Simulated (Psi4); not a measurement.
# BSiN2H5 (SMILES N[SiH]1BN1): MP2/aug-cc-pVTZ (density fitting, density fitting for correlation, sweep point 11)

What is the vertical singlet–triplet gap of BSiN2H5 at MP2/aug-cc-pVTZ (density fitting, density fitting for correlation, sweep point 11)? 

The calculation is run with Psi4 1.11.

### Step 1. The system as given

The species is BSiN2H5 (9 atoms), meant as a singlet with charge 0. As SMILES, `N[SiH]1BN1`. The shape is that of a PBE0-D4/def2-TZVP optimisation. This is one conformer, not always the lowest.

Bond lengths: N1–Si2 1.702 Å, Si2–B3 1.914 Å, Si2–N4 1.755 Å, B3–N4 1.389 Å, N1–H5 1.006 Å, N1–H6 1.005 Å, Si2–H7 1.482 Å, B3–H8 1.190 Å, N4–H9 1.011 Å. Some angles: N1–Si2–B3 127.2°, N1–Si2–N4 121.8°, B3–Si2–N4 44.2°, Si2–B3–N4 61.8°, Si2–N4–B3 74.0°, N1–Si2–H7 105.5°, B3–Si2–H7 127.1°, N4–Si2–H7 113.4°, Si2–N1–H5 122.6°, Si2–N1–H6 123.2°.

### Step 2. A single-point energy at MP2/aug-cc-pVTZ (density fitting, density fitting for correlation, sweep point 11)

File calc.dat:

```
memory 1.6 GB

molecule {
  0 1
  N     -0.637800     1.588100     0.218200
  Si     0.258900     0.175500     0.530500
  B     -0.233900    -1.625800     0.110200
  N      0.650500    -0.971600    -0.738400
  H     -0.221300     2.503300     0.212900
  H     -1.561800     1.577300    -0.177300
  H      1.441200     0.620900     1.305200
  H     -0.741300    -2.702400     0.114400
  H      1.134000    -1.211600    -1.592900
  symmetry c1
}

set reference rhf
set puream true
set scf_type df
set num_frozen_docc 8

e_tot = energy("mp2/aug-cc-pVTZ")
```

Launch:

```bash
psi4 -n 1 calc.dat calc.out
```

calc.out:

```text
[...]
  Running in c1 symmetry.
[...]
  Nuclear repulsion =  149.962674332369971
[...]
  Multiplicity = 1
[...]
  Nalpha       = 19
  Nbeta        = 19
[...]
    Number of basis functions: 303
[...]
   @DF-RHF iter   1:  -425.32507892165813   -6.53326e-01   2.19211e-03 ADIIS/DIIS
[...]
   @DF-RHF iter  11:  -425.52442588511138   -1.43189e-10   7.60084e-09 DIIS
[...]
    Orbital Energies [Eh]
    ---------------------
    Doubly Occupied:
       1A    -68.781229     2A    -15.543571     3A    -15.538809
       4A     -7.592141     5A     -6.124903     6A     -4.232316
       7A     -4.231391     8A     -4.231268     9A     -1.156491
      10A     -1.131829    11A     -0.761310    12A     -0.675916
      13A     -0.658460    14A     -0.598588    15A     -0.532310
      16A     -0.488162    17A     -0.429230    18A     -0.419025
      19A     -0.342554
[...]
  @DF-RHF Final Energy:  -425.52442588511138
   => Energetics <=
    Nuclear Repulsion Energy =            149.9626743323699714
    One-Electron Energy =                -884.0351931926359157
    Two-Electron Energy =                 308.5480929751545887
    Total Energy =                       -425.5244258851113841
[...]
 Multipole Moments:
 ------------------------------------------------------------------------------------
     Multipole            Electronic (a.u.)      Nuclear  (a.u.)        Total (a.u.)
 ------------------------------------------------------------------------------------
 L = 1.  Multiply by 2.5417464519 to convert [e a0] to [Debye]
 Dipole X            :          0.0159028            0.0213621            0.0372650
 Dipole Y            :         -1.9865616            2.4761916            0.4896299
 Dipole Z            :          0.1716321           -0.6704448           -0.4988126
 Magnitude           :                                                    0.6999573
[...]
```

Wall time 17 s (1 thread of Intel Xeon Platinum 8488C (Sapphire Rapids), shared host); peak memory 0.93 GiB.

### Step 3. The triplet, same level

File job.dat:

```
memory 1600 mb

molecule m {
  0 3
  N     -0.637800     1.588100     0.218200
  Si     0.258900     0.175500     0.530500
  B     -0.233900    -1.625800     0.110200
  N      0.650500    -0.971600    -0.738400
  H     -0.221300     2.503300     0.212900
  H     -1.561800     1.577300    -0.177300
  H      1.441200     0.620900     1.305200
  H     -0.741300    -2.702400     0.114400
  H      1.134000    -1.211600    -1.592900
  symmetry c1
}

set {
  reference       uhf
  puream          true
  scf_type        df
  num_frozen_docc 8
  maxiter         100
}

energy("mp2/aug-cc-pVTZ")
print_variables()
```

Launch:

```bash
psi4 -n 1 job.dat job.out
```

job.out:

```text
[...]
  Running in c1 symmetry.
[...]
  Nuclear repulsion =  149.962674332369971
[...]
  Multiplicity = 3
[...]
  Nalpha       = 20
  Nbeta        = 18
[...]
    Number of basis functions: 303
[...]
   @DF-UHF iter   1:  -425.15156404348124   -4.79811e-01   2.24699e-03 DIIS/ADIIS
[...]
   @DF-UHF iter  18:  -425.38247916935421   -6.99742e-11   6.94551e-09 DIIS
[...]
   @S^2 Observed:                2.013759002E+00
[...]
    Orbital Energies [Eh]
    ---------------------
    Alpha Occupied:
       1A    -68.847363     2A    -15.565962     3A    -15.534948
       4A     -7.601364     5A     -6.187198     6A     -4.299652
       7A     -4.292213     8A     -4.291880     9A     -1.180677
      10A     -1.155591    11A     -0.803140    12A     -0.700355
      13A     -0.683179    14A     -0.613892    15A     -0.566796
      16A     -0.509157    17A     -0.467922    18A     -0.463259
      19A     -0.418076    20A     -0.188220
    Alpha Virtual:
      21A      0.023697    22A      0.036689    23A      0.038917
      24A      0.043957    25A      0.053169    26A      0.061514
[...]
  @DF-UHF Final Energy:  -425.38247916935421
   => Energetics <=
    Nuclear Repulsion Energy =            149.9626743323699714
    One-Electron Energy =                -882.9460238549805808
    Two-Electron Energy =                 307.6008703532564255
    Total Energy =                       -425.3824791693542124
  UHF NO Occupations:
  HONO-2 :   18  A 1.9969412
  HONO-1 :   19  A 1.0000000
  HONO-0 :   20  A 1.0000000
  LUNO+0 :   21  A 0.0030588
  LUNO+1 :   22  A 0.0019769
[...]
 Multipole Moments:
 ------------------------------------------------------------------------------------
     Multipole            Electronic (a.u.)      Nuclear  (a.u.)        Total (a.u.)
 ------------------------------------------------------------------------------------
 L = 1.  Multiply by 2.5417464519 to convert [e a0] to [Debye]
 Dipole X            :          0.0961301            0.0213621            0.1174922
 Dipole Y            :         -1.2898506            2.4761916            1.1863410
 Dipole Z            :          0.3623034           -0.6704448           -0.3081413
 Magnitude           :                                                    1.2313247
[...]
```

Run time: 23 s. Hardware: 1 thread of Intel Xeon Platinum 8488C (Sapphire Rapids), shared host; peak memory 0.93 GiB.

### Step 4. Outcome

At MP2/aug-cc-pVTZ (density fitting, density fitting for correlation, sweep point 11), 8 core orbitals frozen:

| quantity | value |
| --- | --- |
| singlet: total energy | -426.17477 Eh |
| singlet: HOMO energy (Hartree–Fock orbitals) | -9.32 eV |
| singlet: LUMO energy (Hartree–Fock orbitals) | 0.73 eV |
| singlet: HOMO–LUMO gap (Hartree–Fock orbitals) | 10.05 eV |
| singlet: correlation energy (8 core orbitals frozen) | -650.3 mEh |
| triplet: total energy | -426.01474 Eh |
| triplet: HOMO energy (Hartree–Fock orbitals) (highest over α and β) | -5.12 eV |
| triplet: LUMO energy (Hartree–Fock orbitals) (lowest over α and β) | -0.19 eV |
| triplet: correlation energy (8 core orbitals frozen) | -632.3 mEh |
| triplet: ⟨S²⟩ of the reference determinant | 2.014 |
| vertical energy of the triplet above the singlet | 4.355 eV |

In words: At this shape the triplet lies 4.35 eV (420 kJ/mol) above the singlet.
